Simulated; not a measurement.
# Zr2Si4GePd: stability and properties of the best candidate, part 3 of 4

Aim: test the lowest cell that a structure search found for Zr2Si4GePd, compute its properties.

DFT PBE, scalar-relativistic, plane waves, PAW.

### Step 6. Elastic constants, atoms relaxed

File input.yaml:

```yaml
crystal:
  lattice:
    - [3.6544485448, 0.0, 0.0]
    - [0.0, 3.8756232024, 0.0]
    - [0.0, 0.0, 19.5432078787]
  atoms:
    - { symbol: Zr, position: [0.5, 1.0, 0.1590307877] }
    - { symbol: Zr, position: [0.0, 0.5, 0.8409692123] }
    - { symbol: Zr, position: [1.0, 0.0, 0.6870390033] }
    - { symbol: Zr, position: [0.5, 0.5, 0.3129609967] }
    - { symbol: Si, position: [0.0, 0.0, 0.0038799332] }
    - { symbol: Si, position: [0.5, 0.5, 0.9961200668] }
    - { symbol: Si, position: [0.0, 0.5, 0.2011291652] }
    - { symbol: Si, position: [0.5, 0.0, 0.7988708348] }
    - { symbol: Si, position: [0.5, 0.0, 0.5211352036] }
    - { symbol: Si, position: [1.0, 0.5, 0.4788647964] }
    - { symbol: Si, position: [1.0, 1.0, 0.2680216742] }
    - { symbol: Si, position: [0.5, 0.5, 0.7319783258] }
    - { symbol: Ge, position: [1.0, 1.0, 0.3929617654] }
    - { symbol: Ge, position: [0.5, 0.5, 0.6070382346] }
    - { symbol: Pd, position: [0.5, 0.0, 0.920483913] }
    - { symbol: Pd, position: [0.0, 0.5, 0.079516087] }
basis:
  ecutwfc: 420
kpoints:
  mp_grid: { grid: [8, 8, 2] }
hamiltonian:
  xc: pbe
scf:
  occupations: { method: gaussian, width: 0.1 }
output:
  forces: true
  stress: true
  eigenvalues: true
elastic:
  mode: relaxed_ion
  amplitude: 0.005
  stencil: two_point
```

The run is started by

```
> dft run input.yaml --threads 1 --pin off --max-ram 2560MiB --backend cpu --events-out ev --progress --plain --runs-dir out
```

Log:

```text
Warning: RAYON_NUM_THREADS=4 ignored (pool sized by the plan → 1); use --threads N
Engine: dft, x86_64-unknown-linux-gnu
Pseudopotentials: kind: paw
Pseudopotential: Zr, paw, valence charge 12, recommended cutoff 420 eV (normal), Zr.paw
Pseudopotential: Si, paw, valence charge 4, recommended cutoff 420 eV (normal), Si.paw
Pseudopotential: Ge, paw, valence charge 14, recommended cutoff 420 eV (normal), Ge.paw
Pseudopotential: Pd, paw, valence charge 18, recommended cutoff 420 eV (normal), Pd.paw
Functional definition: PBE
  parameter kappa = 0.804
  parameter beta = 0.06672455060314922
  exchange = pbe_x(kappa = kappa, mu = beta*pi^2/3)
  correlation = pbe_c(beta = beta)
Crystal: 16 atoms, lattice volume = 276.796 Å³
Basis set: ecut = 420 eV, 5429 PW (Γ), exchange–correlation on 50×54×270 points (8 copies of the dense FFT grid, shifted against one another)
Bands: 88, of which v1, the nominal top of the filled ones, is band 72 counted from 1 (71 counted from 0)
Symmetry: 8 space group operations
Space group: Pmmn (ITA 59), of the structure as read, at distance tolerance 6.5e-5 Å
k-points: 50 of 128
Non-local potential: Zr, projectors of the file, l = 0: 3, l = 1: 2, l = 2: 2, l = 3: 2
Non-local potential: Si, projectors of the file, l = 0: 2, l = 1: 2, l = 2: 2
Non-local potential: Ge, projectors of the file, l = 0: 2, l = 1: 2, l = 2: 3, l = 3: 1
Non-local potential: Pd, projectors of the file, l = 0: 2, l = 1: 2, l = 2: 2, l = 3: 1
PAW form: soft (Blöchl's): semilocal exchange-correlation on the pseudo side does not see the compensation charge
PAW one-centre angular grid: Zr, 590 points (default); XC on 64 Gauss nodes
PAW one-centre angular grid: Si, 110 points (default); XC on 64 Gauss nodes
PAW one-centre angular grid: Ge, 590 points (default); XC on 64 Gauss nodes
PAW one-centre angular grid: Pd, 590 points (default); XC on 64 Gauss nodes
Initial density: superposition of atomic densities (neutral atoms: chi_scale 0, normalization atom), corrected by the library's trained network
Initial wavefunctions: pseudopotential atomic-orbital guess
Functional: x = pbe(κ = 0.804, μ = 0.2195149727645171), c = pbe(β = 0.06672455060314922)
SCF iter   1: F=—  HF=-44363.837778 eV  |F-HF|=—  |Δ(HF+E_count)|=         —  Δρ=5.77e-3  dr2=1.17e0  ethr=1.77e-3  ⟨swp⟩=6.6  Hψ=17561  notcnv=0
preconditioner: auto → Kerker (q_TF=auto, 2.447 Å⁻¹)  [metal: Δε(μ)=0.006 eV  Ē_g=6.453 eV  σ=0.100 eV  W_gap=0.03  n_scr=70 (ndim 8)  ℏωp=19.5 eV  f_vac=0.000  D(μ)=6.11/eV (n_scr^D=40)]
SCF iter   2: F=—  HF=-44363.794039 eV  |F-HF|=—  |Δ(HF+E_count)|=   4.37e-2  Δρ=3.00e-3  dr2=3.66e-1  ethr=8.14e-4  ⟨swp⟩=1.0  Hψ=5100  notcnv=0
SCF iter   3: F=—  HF=-44363.773964 eV  |F-HF|=—  |Δ(HF+E_count)|=   2.01e-2  Δρ=2.15e-3  dr2=1.11e-1  ethr=2.54e-4  ⟨swp⟩=1.5  Hψ=4185  notcnv=0
SCF iter   4: F=—  HF=-44363.768284 eV  |F-HF|=—  |Δ(HF+E_count)|=   5.68e-3  Δρ=7.11e-4  dr2=1.30e-2  ethr=7.68e-5  ⟨swp⟩=1.9  Hψ=4357  notcnv=0
SCF iter   5: F=—  HF=-44363.767703 eV  |F-HF|=—  |Δ(HF+E_count)|=   5.82e-4  Δρ=3.73e-4  dr2=3.48e-3  ethr=9.05e-6  ⟨swp⟩=1.8  Hψ=4478  notcnv=0  defer=16
SCF iter   6: F=—  HF=-44363.767556 eV  |F-HF|=—  |Δ(HF+E_count)|=   1.47e-4  Δρ=8.50e-5  dr2=2.96e-4  ethr=2.42e-6  ⟨swp⟩=1.2  Hψ=4008  notcnv=0  defer=17
SCF iter   7: F=—  HF=-44363.767537 eV  |F-HF|=—  |Δ(HF+E_count)|=   1.92e-5  Δρ=3.28e-5  dr2=1.80e-5  ethr=2.06e-7  ⟨swp⟩=1.3  Hψ=4038  notcnv=0  defer=18
SCF iter   8: F=—  HF=-44363.767551 eV  |F-HF|=—  |Δ(HF+E_count)|=   1.46e-5  Δρ=1.53e-5  dr2=1.58e-6  ethr=1.25e-8  ⟨swp⟩=2.0  Hψ=5975  notcnv=0  defer=18
SCF iter   9: F=—  HF=-44363.767213 eV  |F-HF|=—  |Δ(HF+E_count)|=   3.39e-4  Δρ=6.12e-6  dr2=6.12e-7  ethr=1.10e-9  ⟨swp⟩=2.0  Hψ=6664  notcnv=0  defer=94
SCF iter  10: F=—  HF=-44363.767212 eV  |F-HF|=—  |Δ(HF+E_count)|=   7.36e-8  Δρ=2.69e-6  dr2=3.82e-8  ethr=4.25e-10  ⟨swp⟩=2.0  Hψ=5904  notcnv=0  defer=94
SCF iter  11: F=—  HF=-44363.767212 eV  |F-HF|=—  |Δ(HF+E_count)|=   1.90e-9  Δρ=9.39e-7  dr2=1.69e-8  ethr=2.66e-11  ⟨swp⟩=2.1  Hψ=5748  notcnv=0  defer=94
SCF iter  12: F=—  HF=-44363.767212 eV  |F-HF|=—  |Δ(HF+E_count)|=  5.53e-10  Δρ=3.49e-7  dr2=5.79e-10  ethr=1.18e-11  ⟨swp⟩=1.8  Hψ=4165  notcnv=0  defer=94
SCF iter  13: F=—  HF=-44363.767212 eV  |F-HF|=—  |Δ(HF+E_count)|=  4.37e-11  Δρ=2.64e-7  dr2=4.46e-10  ethr=4.02e-13 (applied; sched 1.00e-12)  ⟨swp⟩=2.0  Hψ=5565  notcnv=0  defer=419
SCF iter  14: F=—  HF=-44363.767212 eV  |F-HF|=—  |Δ(HF+E_count)|=  4.37e-11  Δρ=4.15e-8  dr2=5.18e-12  ethr=3.10e-13 (applied; sched 1.00e-12)  ⟨swp⟩=2.0  Hψ=5242  notcnv=0  defer=430
SCF iter  15: F=—  HF=-44363.767212 eV  |F-HF|=—  |Δ(HF+E_count)|=  7.28e-12  Δρ=2.35e-8  dr2=4.26e-12  ethr=3.59e-15 (applied; sched 1.00e-12)  ⟨swp⟩=2.0  Hψ=5752  notcnv=0  defer=435
SCF iter  16: F=—  HF=-44363.767212 eV  |F-HF|=—  |Δ(HF+E_count)|=  7.28e-12  Δρ=4.13e-9  dr2=3.24e-13  ethr=2.96e-15 (applied; sched 1.00e-12)  ⟨swp⟩=2.0  Hψ=5003  notcnv=0  defer=435
SCF iter  17: F=-44363.767212 eV  HF=-44363.767212 eV  |F-HF|=7.28e-12  |Δ(HF+E_count)|=  7.28e-12  Δρ=1.50e-9  dr2=1.52e-14  ethr=1.00e-12  ⟨swp⟩=9.7  Hψ=16167  notcnv=0
SCF 1 converged in 17 iterations: F = -44363.767212 eV  dr2 = 1.52e-14
relax step   1: F+E_penalty+E_count = -44363.76721247 eV  Δ(F+E_penalty+E_count) = +0.000e0 eV  max|allowed force component| = 4.912e-3 eV/Å  Δτ_max = 0.0000 Å  (17 SCF iters, accepted)
Initial density: handed on by an earlier stage of this run
Initial wavefunctions: pseudopotential atomic-orbital guess (no wavefunctions were taken with the density)
iter 1 solved again at ethr=4.71e-4 eV; its pass at ethr=3.10e-3 eV (dr2=6.78e-1 eV) is discarded
SCF iter   1: F=—  HF=-44363.790458 eV  |F-HF|=—  |Δ(HF+E_count)|=         —  Δρ=2.67e-3  dr2=7.18e-1  ethr=4.71e-4  ⟨swp⟩=1.0  Hψ=22668  notcnv=0
preconditioner: auto → Kerker (q_TF=auto, 2.447 Å⁻¹)  [metal: Δε(μ)=0.021 eV  Ē_g=6.532 eV  σ=0.100 eV  W_gap=0.12  n_scr=70 (ndim 8)  ℏωp=19.5 eV  f_vac=0.000  D(μ)=6.60/eV (n_scr^D=44)]
SCF iter   2: F=—  HF=-44363.776653 eV  |F-HF|=—  |Δ(HF+E_count)|=   1.38e-2  Δρ=1.30e-3  dr2=2.62e-1  ethr=4.71e-4  ⟨swp⟩=1.0  Hψ=4400  notcnv=0
SCF iter   3: F=—  HF=-44363.769315 eV  |F-HF|=—  |Δ(HF+E_count)|=   7.34e-3  Δρ=9.00e-4  dr2=4.90e-2  ethr=1.82e-4  ⟨swp⟩=1.0  Hψ=4400  notcnv=0
SCF iter   4: F=—  HF=-44363.767822 eV  |F-HF|=—  |Δ(HF+E_count)|=   1.49e-3  Δρ=5.51e-4  dr2=3.33e-3  ethr=3.41e-5  ⟨swp⟩=1.0  Hψ=4400  notcnv=0
SCF iter   5: F=—  HF=-44363.767554 eV  |F-HF|=—  |Δ(HF+E_count)|=   2.68e-4  Δρ=2.05e-4  dr2=3.90e-4  ethr=2.31e-6  ⟨swp⟩=2.0  Hψ=5178  notcnv=0
SCF iter   6: F=—  HF=-44363.767520 eV  |F-HF|=—  |Δ(HF+E_count)|=   3.36e-5  Δρ=5.78e-5  dr2=1.44e-5  ethr=2.71e-7  ⟨swp⟩=1.8  Hψ=4585  notcnv=0
SCF iter   7: F=—  HF=-44363.767553 eV  |F-HF|=—  |Δ(HF+E_count)|=   3.24e-5  Δρ=2.14e-5  dr2=1.38e-6  ethr=9.97e-9  ⟨swp⟩=2.0  Hψ=6791  notcnv=0
SCF iter   8: F=—  HF=-44363.767214 eV  |F-HF|=—  |Δ(HF+E_count)|=   3.39e-4  Δρ=9.21e-6  dr2=3.96e-7  ethr=9.61e-10  ⟨swp⟩=2.0  Hψ=6780  notcnv=0
SCF iter   9: F=—  HF=-44363.767214 eV  |F-HF|=—  |Δ(HF+E_count)|=   3.33e-8  Δρ=2.59e-6  dr2=4.60e-8  ethr=2.75e-10  ⟨swp⟩=2.0  Hψ=6783  notcnv=0
SCF iter  10: F=—  HF=-44363.767214 eV  |F-HF|=—  |Δ(HF+E_count)|=  2.11e-10  Δρ=1.07e-6  dr2=6.98e-9  ethr=3.19e-11  ⟨swp⟩=2.1  Hψ=5492  notcnv=0
SCF iter  11: F=—  HF=-44363.767214 eV  |F-HF|=—  |Δ(HF+E_count)|=  1.16e-10  Δρ=3.29e-7  dr2=1.07e-9  ethr=4.85e-12  ⟨swp⟩=2.1  Hψ=5021  notcnv=0
SCF iter  12: F=—  HF=-44363.767214 eV  |F-HF|=—  |Δ(HF+E_count)|=  7.28e-11  Δρ=1.76e-7  dr2=2.10e-10  ethr=7.42e-13 (applied; sched 1.00e-12)  ⟨swp⟩=2.2  Hψ=5388  notcnv=0
SCF iter  13: F=—  HF=-44363.767214 eV  |F-HF|=—  |Δ(HF+E_count)|=    0.00e0  Δρ=7.14e-8  dr2=2.46e-11  ethr=1.46e-13 (applied; sched 1.00e-12)  ⟨swp⟩=2.1  Hψ=5551  notcnv=0
SCF iter  14: F=—  HF=-44363.767214 eV  |F-HF|=—  |Δ(HF+E_count)|=  7.28e-12  Δρ=2.16e-8  dr2=2.46e-12  ethr=1.71e-14 (applied; sched 1.00e-12)  ⟨swp⟩=2.0  Hψ=5672  notcnv=0
SCF iter  15: F=—  HF=-44363.767214 eV  |F-HF|=—  |Δ(HF+E_count)|=  7.28e-12  Δρ=9.36e-9  dr2=4.82e-13  ethr=1.71e-15 (applied; sched 1.00e-12)  ⟨swp⟩=2.0  Hψ=6733  notcnv=0
SCF iter  16: F=-44363.767214 eV  HF=-44363.767214 eV  |F-HF|=7.28e-12  |Δ(HF+E_count)|=  1.46e-11  Δρ=2.52e-9  dr2=7.22e-14  ethr=1.00e-12  ⟨swp⟩=4.0  Hψ=13112  notcnv=0
SCF 2 converged in 16 iterations: F = -44363.767214 eV  dr2 = 7.22e-14
relax step   2: F+E_penalty+E_count = -44363.76721420 eV  Δ(F+E_penalty+E_count) = -1.729e-6 eV  max|allowed force component| = 2.896e-3 eV/Å  Δτ_max = 0.0009 Å  (16 SCF iters, accepted)
Initial wavefunctions: those handed on with the density
iter 1 solved again at ethr=1.13e-7 eV; its pass at ethr=3.10e-3 eV (dr2=1.63e-4 eV) is discarded
SCF iter   1: F=—  HF=-44363.767545 eV  |F-HF|=—  |Δ(HF+E_count)|=         —  Δρ=4.15e-5  dr2=1.67e-4  ethr=1.13e-7  ⟨swp⟩=1.0  Hψ=12400  notcnv=0
preconditioner: auto → Kerker (q_TF=auto, 2.447 Å⁻¹)  [metal: Δε(μ)=0.005 eV  Ē_g=6.513 eV  σ=0.100 eV  W_gap=0.03  n_scr=70 (ndim 8)  ℏωp=19.5 eV  f_vac=0.000  D(μ)=6.43/eV (n_scr^D=40)]
SCF iter   2: F=—  HF=-44363.767539 eV  |F-HF|=—  |Δ(HF+E_count)|=   5.97e-6  Δρ=2.43e-5  dr2=7.10e-5  ethr=1.13e-7  ⟨swp⟩=1.0  Hψ=3982  notcnv=0
SCF iter   3: F=—  HF=-44363.767559 eV  |F-HF|=—  |Δ(HF+E_count)|=   1.96e-5  Δρ=1.78e-5  dr2=1.11e-5  ethr=4.93e-8  ⟨swp⟩=1.0  Hψ=3983  notcnv=0
SCF iter   4: F=—  HF=-44363.767217 eV  |F-HF|=—  |Δ(HF+E_count)|=   3.42e-4  Δρ=8.30e-6  dr2=5.81e-7  ethr=7.70e-9  ⟨swp⟩=1.3  Hψ=4019  notcnv=0
SCF iter   5: F=—  HF=-44363.767217 eV  |F-HF|=—  |Δ(HF+E_count)|=   4.30e-8  Δρ=3.42e-6  dr2=8.15e-8  ethr=4.03e-10  ⟨swp⟩=2.0  Hψ=5168  notcnv=0
SCF iter   6: F=—  HF=-44363.767217 eV  |F-HF|=—  |Δ(HF+E_count)|=   6.69e-9  Δρ=7.34e-7  dr2=5.47e-9  ethr=5.66e-11  ⟨swp⟩=2.1  Hψ=5236  notcnv=0
SCF iter   7: F=—  HF=-44363.767217 eV  |F-HF|=—  |Δ(HF+E_count)|=  4.37e-11  Δρ=2.72e-7  dr2=2.74e-10  ethr=3.80e-12  ⟨swp⟩=2.0  Hψ=6190  notcnv=0
SCF iter   8: F=—  HF=-44363.767217 eV  |F-HF|=—  |Δ(HF+E_count)|=  1.46e-10  Δρ=1.68e-7  dr2=1.27e-10  ethr=1.90e-13 (applied; sched 1.00e-12)  ⟨swp⟩=2.0  Hψ=6400  notcnv=0
SCF iter   9: F=—  HF=-44363.767217 eV  |F-HF|=—  |Δ(HF+E_count)|=  1.46e-11  Δρ=5.02e-8  dr2=1.52e-11  ethr=8.80e-14 (applied; sched 1.00e-12)  ⟨swp⟩=2.0  Hψ=6379  notcnv=0
SCF iter  10: F=—  HF=-44363.767217 eV  |F-HF|=—  |Δ(HF+E_count)|=  7.28e-12  Δρ=1.75e-8  dr2=1.55e-12  ethr=1.05e-14 (applied; sched 1.00e-12)  ⟨swp⟩=2.0  Hψ=6383  notcnv=0  defer=2
SCF iter  11: F=—  HF=-44363.767217 eV  |F-HF|=—  |Δ(HF+E_count)|=  2.18e-11  Δρ=4.30e-9  dr2=1.08e-13  ethr=1.07e-15 (applied; sched 1.00e-12)  ⟨swp⟩=2.1  Hψ=5152  notcnv=0  defer=400
SCF iter  12: F=-44363.767217 eV  HF=-44363.767217 eV  |F-HF|=0.00e0  |Δ(HF+E_count)|=  1.46e-11  Δρ=1.20e-9  dr2=7.87e-15  ethr=1.00e-12  ⟨swp⟩=3.9  Hψ=12045  notcnv=0
SCF 3 converged in 12 iterations: F = -44363.767217 eV  dr2 = 7.87e-15
relax step   3: F+E_penalty+E_count = -44363.76721697 eV  Δ(F+E_penalty+E_count) = -2.772e-6 eV  max|allowed force component| = 8.726e-4 eV/Å  Δτ_max = 0.0005 Å  (12 SCF iters, accepted)
[... 12 lines left out ...]
relax step   4: F+E_penalty+E_count = -44363.76721736 eV  Δ(F+E_penalty+E_count) = -3.919e-7 eV  max|allowed force component| = 5.267e-4 eV/Å  Δτ_max = 0.0002 Å  (10 SCF iters, accepted)
[... 13 lines left out ...]
relax step   5: F+E_penalty+E_count = -44363.76721763 eV  Δ(F+E_penalty+E_count) = -2.622e-7 eV  max|allowed force component| = 1.219e-4 eV/Å  Δτ_max = 0.0005 Å  (11 SCF iters, accepted)
[... 11 lines left out ...]
relax step   6: F+E_penalty+E_count = -44363.76721764 eV  Δ(F+E_penalty+E_count) = -9.793e-9 eV  max|allowed force component| = 8.712e-5 eV/Å  Δτ_max = 0.0000 Å  (10 SCF iters, accepted)
SCF iter   1: F=—  HF=-44363.767191 eV  |F-HF|=—  |Δ(HF+E_count)|=         —  Δρ=1.56e-6  dr2=5.72e-8  ethr=6.37e-10  ⟨swp⟩=4.0  Hψ=14783  notcnv=0
SCF iter   2: F=—  HF=-44363.767218 eV  |F-HF|=—  |Δ(HF+E_count)|=   2.71e-5  Δρ=7.48e-7  dr2=2.33e-8  ethr=3.98e-11  ⟨swp⟩=2.0  Hψ=8098  notcnv=0
SCF iter   3: F=—  HF=-44363.767218 eV  |F-HF|=—  |Δ(HF+E_count)|=  4.07e-10  Δρ=2.96e-7  dr2=4.71e-9  ethr=1.61e-11  ⟨swp⟩=1.1  Hψ=3991  notcnv=0
SCF iter   4: F=—  HF=-44363.767218 eV  |F-HF|=—  |Δ(HF+E_count)|=  1.82e-10  Δρ=1.93e-7  dr2=1.35e-9  ethr=3.27e-12  ⟨swp⟩=1.0  Hψ=3982  notcnv=0
SCF iter   5: F=—  HF=-44363.767218 eV  |F-HF|=—  |Δ(HF+E_count)|=  5.09e-11  Δρ=1.16e-7  dr2=1.34e-10  ethr=9.34e-13 (applied; sched 1.00e-12)  ⟨swp⟩=1.0  Hψ=3984  notcnv=0
SCF iter   6: F=—  HF=-44363.767218 eV  |F-HF|=—  |Δ(HF+E_count)|=    0.00e0  Δρ=5.55e-8  dr2=1.01e-11  ethr=9.31e-14 (applied; sched 1.00e-12)  ⟨swp⟩=2.0  Hψ=5193  notcnv=0
SCF iter   7: F=—  HF=-44363.767218 eV  |F-HF|=—  |Δ(HF+E_count)|=  1.46e-11  Δρ=2.02e-8  dr2=4.13e-12  ethr=7.03e-15 (applied; sched 1.00e-12)  ⟨swp⟩=2.0  Hψ=6361  notcnv=0  defer=105
SCF iter   8: F=—  HF=-44363.767218 eV  |F-HF|=—  |Δ(HF+E_count)|=  7.28e-12  Δρ=8.51e-9  dr2=2.39e-13  ethr=2.86e-15 (applied; sched 1.00e-12)  ⟨swp⟩=1.8  Hψ=4838  notcnv=0  defer=346
SCF iter   9: F=-44363.767218 eV  HF=-44363.767218 eV  |F-HF|=0.00e0  |Δ(HF+E_count)|=  7.28e-12  Δρ=4.47e-9  dr2=7.04e-14  ethr=1.00e-12  ⟨swp⟩=4.1  Hψ=13306  notcnv=0
SCF 7 converged in 9 iterations: F = -44363.767218 eV  dr2 = 7.04e-14
relax step   7: F+E_penalty+E_count = -44363.76721764 eV  Δ(F+E_penalty+E_count) = -1.601e-9 eV  max|allowed force component| = 3.516e-6 eV/Å  Δτ_max = 0.0000 Å  (9 SCF iters, accepted)
iter 1 solved again at ethr=5.80e-7 eV; its pass at ethr=3.10e-3 eV (dr2=8.35e-4 eV) is discarded
SCF iter   1: F=—  HF=-44363.767541 eV  |F-HF|=—  |Δ(HF+E_count)|=         —  Δρ=1.42e-6  dr2=3.41e-9  ethr=5.80e-7  ⟨swp⟩=3.1  Hψ=28445  notcnv=0
eigensolver tolerance schedule: the retry pair's looser diagonalisation over-reported the residual by 244649.56 of it (diagonalisation noise at an unbounded share of the residual, at the tolerance the schedule requests for it); recorded, not acted on — ethr = c·dr2/N_el stays at c = 1.0e-1
SCF iter   2: F=—  HF=-44363.767218 eV  |F-HF|=—  |Δ(HF+E_count)|=   3.23e-4  Δρ=7.86e-7  dr2=1.29e-9  ethr=2.37e-12  ⟨swp⟩=3.9  Hψ=12127  notcnv=0
SCF iter   3: F=—  HF=-44363.767218 eV  |F-HF|=—  |Δ(HF+E_count)|=  1.24e-10  Δρ=4.30e-7  dr2=2.92e-10  ethr=8.97e-13 (applied; sched 1.00e-12)  ⟨swp⟩=2.0  Hψ=5073  notcnv=0
SCF iter   4: F=—  HF=-44363.767218 eV  |F-HF|=—  |Δ(HF+E_count)|=  7.28e-12  Δρ=3.12e-7  dr2=1.55e-10  ethr=2.02e-13 (applied; sched 1.00e-12)  ⟨swp⟩=1.0  Hψ=4400  notcnv=0
SCF iter   5: F=—  HF=-44363.767218 eV  |F-HF|=—  |Δ(HF+E_count)|=  1.46e-11  Δρ=1.97e-7  dr2=6.45e-11  ethr=1.08e-13 (applied; sched 1.00e-12)  ⟨swp⟩=1.0  Hψ=4400  notcnv=0
SCF iter   6: F=—  HF=-44363.767218 eV  |F-HF|=—  |Δ(HF+E_count)|=    0.00e0  Δρ=1.46e-7  dr2=3.62e-11  ethr=4.48e-14 (applied; sched 1.00e-12)  ⟨swp⟩=1.0  Hψ=4400  notcnv=0
SCF iter   7: F=—  HF=-44363.767218 eV  |F-HF|=—  |Δ(HF+E_count)|=    0.00e0  Δρ=1.23e-7  dr2=2.55e-11  ethr=2.51e-14 (applied; sched 1.00e-12)  ⟨swp⟩=1.0  Hψ=4400  notcnv=0
SCF iter   8: F=—  HF=-44363.767218 eV  |F-HF|=—  |Δ(HF+E_count)|=    0.00e0  Δρ=8.68e-8  dr2=1.28e-11  ethr=1.77e-14 (applied; sched 1.00e-12)  ⟨swp⟩=1.0  Hψ=4400  notcnv=0
Step cancelled. What follows is not a result of the run: it is the report of the last solve that finished, which converged after 9 SCF iterations.
Free energy (F): -44363.767218 eV
Harris-Foulkes:  -44363.767218 eV  (|F-HF|=0.00e0)
Internal energy: -44363.735079 eV  (E = F + TS)
E sigma→0 (E₀):  -44363.751148 eV
Entropy (-TS):   -0.032139 eV (-2.009 meV/atom)
Fermi energy:    12.962900 eV
--- Per-component energies (eV) ---
  E_band       = -998.484707
  E_kinetic    = 2918.865886
  E_local      = -15917.135341  (includes V_loc(G=0)·N_el)
  E_nonlocal   = 1785.721642
  E_hartree    = 6769.023133
  E_xc         = -1588.869773
  E_vxc        = -1706.938411  (∫ρ·V_xc dr)
  E_paw        = -27452.214698  (= ΣΔE_a)
  E_vpaw       = -1617.045870  (= ΣTr[D̂ρ^β])
  E_aug_tail   = 0.001131  (compensation charges beyond the density's cutoff)
  E_ewald      = -10879.127059
  E_smearing   = -0.032139  (= −TS)
  E_closure    = -0.000000  (closes the sum)
  Σ components = -44363.767218   (vs F -44363.767218, Δ=0.00e0)
--- Forces (eV/Å), atoms counted from 1 ---
  atom   1  Zr     0.00000000     0.00000000     0.00000016
  atom   2  Zr     0.00000000    -0.00000000    -0.00000016
  atom   3  Zr    -0.00000000     0.00000000     0.00000022
  atom   4  Zr     0.00000000     0.00000000    -0.00000022
  atom   5  Si     0.00000000     0.00000000     0.00000084
  atom   6  Si     0.00000000     0.00000000    -0.00000084
  atom   7  Si     0.00000000     0.00000000    -0.00000050
  atom   8  Si     0.00000000     0.00000000     0.00000050
  atom   9  Si     0.00000000     0.00000000     0.00000032
  atom  10  Si     0.00000000     0.00000000    -0.00000032
  atom  11  Si     0.00000000     0.00000000    -0.00000352
  atom  12  Si     0.00000000     0.00000000     0.00000352
  atom  13  Ge    -0.00000000     0.00000000     0.00000158
  atom  14  Ge    -0.00000000     0.00000000    -0.00000158
  atom  15  Pd     0.00000000     0.00000000    -0.00000106
  atom  16  Pd     0.00000000    -0.00000000     0.00000106
  max |Σ_I F_I| component: 2.12e-22 eV/Å
End of that report.
Error: SIGTERM received: cancelled by the caller after 8 completed SCF iterations
```

Wall time 15 min (1 thread of Intel Xeon Platinum 8259CL at 2.50GHz (Skylake/Cascade Lake), shared host).

Time ran out before the run ended; nothing from it is used below.

[end of part 3 of 4]
